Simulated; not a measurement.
This script for a comparison of dispersion corrections of C₂H₃Cl₂GeN, SMILES N#[C][GeH]([Cl])[CH2]Cl with the DFT code, driven from Python holds a mistake.

`c2h3cl2gen.xyz`
```text
9

N     2.69180   -1.38440    0.35000
C     1.83000   -0.61650    0.27010
Ge    0.41860    0.63980    0.13920
Cl    0.85760    2.05110   -1.44260
C    -1.24300   -0.28560   -0.26660
Cl   -1.64140   -1.40200    1.05870
H     0.27250    1.39770    1.48330
H    -2.05930    0.45670   -0.38180
H    -1.12680   -0.85680   -1.21040
```

Script `disp_c2h3cl2gen.py`:
```python
# -*- coding: utf-8 -*-
import warnings

import dft as az


def main():
    warnings.simplefilter("ignore", az.DeckWarning)

    molecule = az.Crystal.molecule_from_extxyz("c2h3cl2gen.xyz")

    calculation = molecule.calculation().basis(gaussian="def2-SVP")
    for name in ["revpbe", "r2scan"]:
        for correction in ("d3bj", "d4"):
            data = calculation.functional(name, dispersion=correction).run(threads=1, backend="cpu").report
            print(f"{name:8s} {correction:5s} total {data['energy']:.5f} eV, of which dispersion {1000 * data['dispersion']['energy']['ev']:.2f} meV")


if __name__ == "__main__":
    main()
```

Running `python disp_c2h3cl2gen.py` prints:
```text
Traceback (most recent call last):
  File "disp_c2h3cl2gen.py", line 20, in <module>
    main()
    ~~~~^^
  File "disp_c2h3cl2gen.py", line 16, in main
    print(f"{name:8s} {correction:5s} total {data['energy']:.5f} eV, of which dispersion {1000 * data['dispersion']['energy']['ev']:.2f} meV")
                                             ~~~~^^^^^^^^^^
KeyError: 'energy'
```

Find the fault and give the corrected script.

The fault: the report has no such key (the free energy stands under free_energy_ev). The change:

Script `disp_c2h3cl2gen.py`:
```python
# -*- coding: utf-8 -*-
import warnings

import dft as az


def main():
    warnings.simplefilter("ignore", az.DeckWarning)

    molecule = az.Crystal.molecule_from_extxyz("c2h3cl2gen.xyz")

    calculation = molecule.calculation().basis(gaussian="def2-SVP")
    for name in ["revpbe", "r2scan"]:
        for correction in ("d3bj", "d4"):
            data = calculation.functional(name, dispersion=correction).run(threads=1, backend="cpu").report
            print(f"{name:8s} {correction:5s} total {data['free_energy_ev']:.5f} eV, of which dispersion {1000 * data['dispersion']['energy']['ev']:.2f} meV")


if __name__ == "__main__":
    main()
```

With that change:

```console
$ python disp_c2h3cl2gen.py
revpbe   d3bj  total -85149.92774 eV, of which dispersion -628.10 meV
revpbe   d4    total -85150.00828 eV, of which dispersion -708.64 meV
r2scan   d3bj  total -85155.55310 eV, of which dispersion -80.21 meV
r2scan   d4    total -85155.54092 eV, of which dispersion -68.03 meV
```

Notes:
- Total energies depend on the basis set; only differences at equal settings carry meaning.
- The geometry is a force-field or estimated start, not a minimum of this method, and the basis set is short of its limit. D4 holds the three-body term, and d3bj doesn't.
- A dispersion term here runs with damping parameters fitted for another variant or functional.
- The script silences the warnings on its input, which a real study should read.
- Run time: 36 s on 1 thread of Arm Neoverse V1 (shared host), peak memory 0.26 GiB.
